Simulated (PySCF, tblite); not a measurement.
# C7H12: geometry, infrared bands and NMR shifts

Wanted: the infrared bands and NMR shifts of C7H12 (`C=CCC1CCC1`), by calculation.

Computed with tblite 0.8.0 and PySCF 2.14.0, with density-fitted response routines of our own, on a single molecule in the gas phase. Atoms count from 0, in the outputs and in this text.

## (1) The molecule as given

19 atoms, charge 0, multiplicity 1; geometry from: force field or distance geometry start.

Bonds of the start (Å): C0–C1 1.35, C1–C2 1.48, C2–C3 1.53, C3–C4 1.54, C4–C5 1.54, C5–C6 1.55, C6–C3 1.56, C0–H7 1.08, C0–H8 1.09, C1–H9 1.09, C2–H10 1.10, C2–H11 1.10, C3–H12 1.10, C4–H13 1.10, C4–H14 1.11, C5–H15 1.10, C5–H16 1.09, C6–H17 1.09, C6–H18 1.10.

## (2) Geometry optimisation with GFN2-xTB

Job settings and geometry (Å):

```
{"job": {"kind": "relax", "xc": "GFN2-xTB", "basis": "xTB"}, "charge": 0, "multiplicity": 1}
C      2.796100    -0.402500     1.054800
C      1.984100    -0.697500     0.014500
C      1.047600     0.264200    -0.611400
C     -0.385500    -0.237200    -0.455600
C     -1.505400     0.724200    -0.905200
C     -2.354800     0.200600     0.262900
C     -1.021900    -0.147000     0.963900
H      3.466800    -1.137500     1.477400
H      2.793500     0.584600     1.507900
H      2.025200    -1.706200    -0.392000
H      1.280000     0.348000    -1.681600
H      1.142300     1.266500    -0.180300
H     -0.519000    -1.241000    -0.884200
H     -1.908400     0.535500    -1.911400
H     -1.254200     1.798100    -0.827000
H     -2.977100     0.943000     0.783000
H     -2.960500    -0.669700     0.018300
H     -0.630800     0.655700     1.591600
H     -1.027800    -1.072500     1.555200
```

Run with:

```bash
> OMP_NUM_THREADS=1 python probes_run.py task.json out
```

One launch serves the whole session: the jobs run in the order shown.

What it wrote:

```text
step      E/eV     max force
  0    -572.95025    2.270
  1    -573.02159    1.808
  2    -573.05995    0.493
  3    -573.07704    0.317
  4    -573.08544    0.160
  5    -573.08728    0.121
  6    -573.08922    0.122
  7    -573.09063    0.131
  8    -573.09213    0.088
  9    -573.09330    0.093
 10    -573.09438    0.083
 11    -573.09540    0.079
 12    -573.09656    0.073
 13    -573.09799    0.098
 14    -573.10001    0.129
 15    -573.10287    0.158
 16    -573.10631    0.141
 17    -573.10942    0.132
 18    -573.11196    0.102
 19    -573.11398    0.109
 20    -573.11587    0.109
 21    -573.11785    0.106
 22    -573.11941    0.078
 23    -573.12047    0.067
 24    -573.12134    0.069
 25    -573.12209    0.057
 26    -573.12254    0.042
 27    -573.12283    0.038
 28    -573.12315    0.041
 29    -573.12358    0.051
 30    -573.12405    0.047
 31    -573.12442    0.045
 32    -573.12470    0.046
 33    -573.12500    0.039
 34    -573.12534    0.043
 35    -573.12567    0.040
 36    -573.12595    0.041
 37    -573.12622    0.048
 38    -573.12655    0.047
 39    -573.12692    0.044
 40    -573.12726    0.040
 41    -573.12753    0.041
 42    -573.12777    0.035
 43    -573.12804    0.043
 44    -573.12839    0.047
 45    -573.12874    0.053
 46    -573.12904    0.048
 47    -573.12925    0.030
 48    -573.12937    0.023
 49    -573.12946    0.018
 50    -573.12951    0.019
 51    -573.12955    0.016
 52    -573.12959    0.017
 53    -573.12963    0.016
 54    -573.12966    0.014
 55    -573.12968    0.010
```

Step by step: (not every step is listed)

```tsv
step	energy from step 0 (eV)	largest force (eV/Å)
0	0.0000	2.2703
1	-0.0713	1.8078
2	-0.1097	0.4934
3	-0.1268	0.3173
4	-0.1352	0.1599
5	-0.1370	0.1214
6	-0.1390	0.1222
7	-0.1404	0.1306
8	-0.1419	0.0877
12	-0.1463	0.0727
16	-0.1561	0.1413
20	-0.1656	0.1087
24	-0.1711	0.0691
28	-0.1729	0.0407
32	-0.1744	0.0463
36	-0.1757	0.0409
40	-0.1770	0.0401
44	-0.1781	0.0469
48	-0.1791	0.0234
50	-0.1793	0.0186
51	-0.1793	0.0157
52	-0.1793	0.0169
53	-0.1794	0.0165
54	-0.1794	0.0141
55	-0.1794	0.0098
```

Distances of close pairs at the start and the end, largest changes first:

```tsv
bond	before (Å)	after (Å)	change (Å)
C0–C1	1.352	1.319	-0.033
C3–C6	1.558	1.539	-0.019
C4–H14	1.106	1.089	-0.017
C1–C2	1.481	1.495	+0.014
C4–H13	1.100	1.088	-0.012
C5–H15	1.100	1.088	-0.012
C6–H18	1.098	1.088	-0.010
C5–C6	1.546	1.536	-0.009
```

The end geometry stands in the next job.

## (3) Vibrational analysis with GFN2-xTB

Job settings and geometry (Å):

```
{"job": {"kind": "ir", "xc": "GFN2-xTB", "basis": "xTB"}, "charge": 0, "multiplicity": 1}
C      2.798015    -0.340977     1.069060
C      2.017869    -0.637784     0.047284
C      1.015366     0.292449    -0.556309
C     -0.395609    -0.282902    -0.476401
C     -1.535719     0.621870    -0.979642
C     -2.306301     0.355039     0.322009
C     -1.053667    -0.307576     0.915015
H      3.504409    -1.045357     1.474293
H      2.768847     0.627531     1.541144
H      2.067939    -1.619027    -0.407549
H      1.263796     0.455702    -1.610228
H      1.047135     1.256924    -0.045232
H     -0.416755    -1.264889    -0.953743
H     -2.025062     0.305592    -1.898866
H     -1.227682     1.660626    -1.084551
H     -2.669699     1.236720     0.845665
H     -3.133314    -0.339771     0.190172
H     -0.533349     0.325979     1.630689
H     -1.196023    -1.290895     1.357996
```

What it wrote:

```text
mode    cm-1     km/mol
  1      56.0      0.02
  2      69.6      0.03
  3      84.9      0.03
  4     198.7      0.02
  5     365.0      0.56
  6     387.4      0.37
  7     433.8      0.46
  8     603.4      1.92
  9     702.7      3.54
 10     802.7      1.24
 11     818.1      1.16
 12     888.1     12.21
 13     901.7      0.96
 14     913.6      3.59
 15     962.8      1.31
 16     995.5      0.41
 17    1020.7     11.25
 18    1034.7      1.51
 19    1039.4      0.11
 20    1052.4      6.29
 21    1089.2      0.23
 22    1145.0      2.54
 23    1168.4      1.07
 24    1184.9      0.73
 25    1192.8      1.07
 26    1216.4      1.88
 27    1239.9      1.53
 28    1248.0      0.20
 29    1255.0      0.77
 30    1263.6      0.61
 31    1280.8      1.12
 32    1309.1      1.76
 33    1344.5      6.09
 34    1418.8      3.47
 35    1471.4      0.58
 36    1475.9      0.12
 37    1480.9      0.21
 38    1497.1      0.12
 39    1721.3     15.23
 40    2937.7     39.73
 41    2957.0     25.99
 42    2980.9     26.51
 43    2993.7      8.34
 44    3002.5     11.41
 45    3010.7     30.69
 46    3015.3     83.63
 47    3018.8     45.95
 48    3020.1    120.71
 49    3051.6     52.49
 50    3098.0     26.70
 51    3123.3     62.77
```

Which atoms move in the most intense modes:

```tsv
cm⁻¹	km/mol	atoms
2938	39.7	H10 90 %
3011	30.7	H13 35 %, H14 29 %, H15 17 %
3015	83.6	H15 26 %, H14 23 %, H18 23 %
3019	46.0	H17 46 %, H15 23 %, H18 19 %
3020	120.7	H16 53 %, H18 14 %
3052	52.5	H9 90 %
3098	26.7	H8 67 %, H7 28 %
3123	62.8	H7 64 %, H8 25 %
```

## (4) Shielding tensors: PBE0/pcSseg-1

The job, as its differences from that of step 3:

```diff
@@ -1,2 +1,2 @@
-{"job": {"kind": "ir", "xc": "GFN2-xTB", "basis": "xTB"}, "charge": 0, "multiplicity": 1}
+{"job": {"kind": "nmr", "xc": "PBE0", "basis": "pcSseg-1"}, "charge": 0, "multiplicity": 1}
 C      2.798015    -0.340977     1.069060
```

Level: GIAO PBE0/pcSseg-1 NMR shielding, non-relativistic, gas phase.

What it wrote:

```text
coarse grid: 15048 points
cycle   1  E = -273.4476009758  dE =  7.855e-01  |g| = 4.230e-01  |ddm| = 3.794e+00
cycle   2  E = -273.4414384400  dE =  6.163e-03  |g| = 4.662e-01  |ddm| = 8.031e-01
cycle   3  E = -273.4983920322  dE = -5.695e-02  |g| = 4.258e-02  |ddm| = 4.429e-01
cycle   4  E = -273.4987004170  dE = -3.084e-04  |g| = 2.007e-02  |ddm| = 5.522e-02
cycle   5  E = -273.4987955176  dE = -9.510e-05  |g| = 5.006e-03  |ddm| = 2.050e-02
cycle   6  E = -273.4988010973  dE = -5.580e-06  |g| = 1.785e-03  |ddm| = 5.504e-03
final grid: 142920 points
cycle   7  E = -273.5441910499  dE = -4.956e-05  |g| = 9.649e-03  |ddm| = 3.600e-02
cycle   8  E = -273.5441810947  dE =  9.955e-06  |g| = 1.165e-02  |ddm| = 1.807e-02
cycle   9  E = -273.5442151972  dE = -3.410e-05  |g| = 1.029e-03  |ddm| = 1.000e-02
cycle  10  E = -273.5442154383  dE = -2.411e-07  |g| = 3.275e-04  |ddm| = 1.087e-03
cycle  11  E = -273.5442154627  dE = -2.441e-08  |g| = 1.116e-04  |ddm| = 3.407e-04
cycle  12  E = -273.5442154657  dE = -2.972e-09  |g| = 2.696e-05  |ddm| = 1.087e-04
cycle  13  E = -273.5442154658  dE = -1.786e-10  |g| = 3.271e-06  |ddm| = 2.775e-05
converged SCF energy = -273.5442154658

GIAO shielding tensors (ppm)
atom      isotropic    diamagn.    paramagn.     s11        s22        s33       span
  0 C       65.494     253.251    -187.757    -46.587     86.370    156.698    203.285
  1 C       40.154     256.131    -215.977    -80.277     45.898    154.842    235.119
  2 C      137.109     246.550    -109.440    117.906    136.028    157.394     39.489
  3 C      152.075     249.239     -97.164    140.199    154.250    161.777     21.578
  4 C      159.051     249.889     -90.838    146.433    149.313    181.408     34.975
  5 C      170.202     252.279     -82.077    160.224    167.759    182.621     22.397
  6 C      159.294     248.158     -88.864    145.879    151.908    180.096     34.216
  7 H       26.501      28.359      -1.857     23.514     25.441     30.550      7.036
  8 H       26.352      31.580      -5.227     22.878     25.764     30.416      7.537
  9 H       25.802      31.400      -5.598     23.304     25.226     28.876      5.572
 10 H       29.209      30.863      -1.653     25.649     28.045     33.933      8.283
 11 H       29.943      33.175      -3.232     26.929     30.357     32.541      5.612
 12 H       29.426      33.600      -4.174     25.987     29.274     33.017      7.030
 13 H       29.525      30.662      -1.138     26.244     26.759     35.571      9.327
 14 H       30.022      31.554      -1.531     27.080     28.819     34.168      7.088
 15 H       29.896      29.999      -0.103     26.160     26.906     36.623     10.463
 16 H       29.741      30.321      -0.580     26.730     27.020     35.473      8.743
 17 H       30.085      32.399      -2.313     26.608     29.826     33.822      7.214
 18 H       29.672      31.427      -1.755     25.986     27.684     35.347      9.362
```

Run time: 63 s. Hardware: 1 thread of Intel Xeon at 2.50GHz, shared host; peak memory 0.88 GiB.

Shifts follow as δ = σ(reference) − σ, with reference shieldings (ppm) from runs at the same level and on the same kind of geometry: ¹H TMS 31.72, ¹³C TMS 186.9. The references are single molecules in the gas phase. Atoms listed in one row are averaged.

```tsv
atoms	environment	σ (ppm)	δ (ppm)	δ scaled to CDCl3
C1	alkene CH	40.2	146.8	141.3
C0	terminal =CH2 carbon	65.5	121.4	116.6
C2	allylic sp3 CH2	137.1	49.8	46.7
C3	sp3 CH in a ring	152.1	34.8	32.1
C4, C6	sp3 CH2 in a ring	159.2	27.8	25.2
C5	sp3 CH2 in a ring	170.2	16.7	14.4
H9	hydrogen on an alkene CH	25.80	5.91	5.68
H8	hydrogen on a terminal =CH2 carbon	26.35	5.36	5.16
H7	hydrogen on a terminal =CH2 carbon	26.50	5.22	5.02
H12	hydrogen on an sp3 CH in a ring	29.43	2.29	2.27
H10, H11	hydrogen on an allylic sp3 CH2	29.58	2.14	2.12
H13, H18	hydrogen on an sp3 CH2 in a ring	29.60	2.12	2.10
H16	hydrogen on an sp3 CH2 in a ring	29.74	1.98	1.97
H15	hydrogen on an sp3 CH2 in a ring	29.90	1.82	1.82
H14, H17	hydrogen on an sp3 CH2 in a ring	30.05	1.66	1.67
```

The scaled column applies a straight-line fit of computed shieldings to shifts measured in CDCl3 (root-mean-square error 0.16 ppm for H, 1.9 ppm for C).

Charges from the same density, by scheme (e):

```tsv
atoms	Mulliken	IAO	Hirshfeld	ESP fit
C0	-0.15	-0.33	-0.11	-0.55
C1	-0.23	-0.13	-0.03	0.05
C2	-0.10	-0.26	-0.07	-0.44
C3	-0.38	-0.10	-0.02	0.27
C4, C6	-0.13	-0.27	-0.07	-0.20
C5	-0.23	-0.27	-0.07	-0.01
```

Mayer bond orders: C0–C1 1.99, C1–C2 1.04, C2–C3 1.00, C3–C4 1.01, C4–C5 1.05, C5–C6 1.05, C6–C3 1.00.

Ring of atoms C3, C4, C5, C6: NICS(0) 0.7, NICS(1) -0.1, NICS(1)zz 4.3 ppm.

## (5) Summary of results

```
                                                               quantity                                                     value
                              strongest single infrared mode (GFN2-xTB)                                     3020 cm⁻¹, 121 km/mol
                                           zero-point energy (GFN2-xTB)                                            106.6 kcal/mol
¹³C shifts against TMS (PBE0/pcSseg-1, means over atoms taken as alike)                  146.8, 121.4, 49.8, 34.8, 27.8, 16.7 ppm
 ¹H shifts against TMS (PBE0/pcSseg-1, means over atoms taken as alike)  5.91, 5.36, 5.22, 2.29, 2.14, 2.12, 1.98, 1.82, 1.66 ppm
```

**Reading.** The optimisation took 55 steps and gained 0.179 eV; among the bonded pairs, C0–C1 changed most, from 1.352 to 1.319 Å. All 51 modes are real, so the xTB geometry is a minimum. Unscaled tight-binding wavenumbers are off by several per cent, some by more. Its intensities can rank the bands wrongly. The most deshielded carbon is C1 (alkene CH), at 146.8 ppm: an sp2 carbon of a C=C bond. H9 (hydrogen on an alkene CH) lies farthest downfield among hydrogen, at 5.91 ppm; olefinic region. At PBE0/pcSseg-1: Shielding is most anisotropic at C1 (span 235 ppm, paramagnetic term -216 ppm).
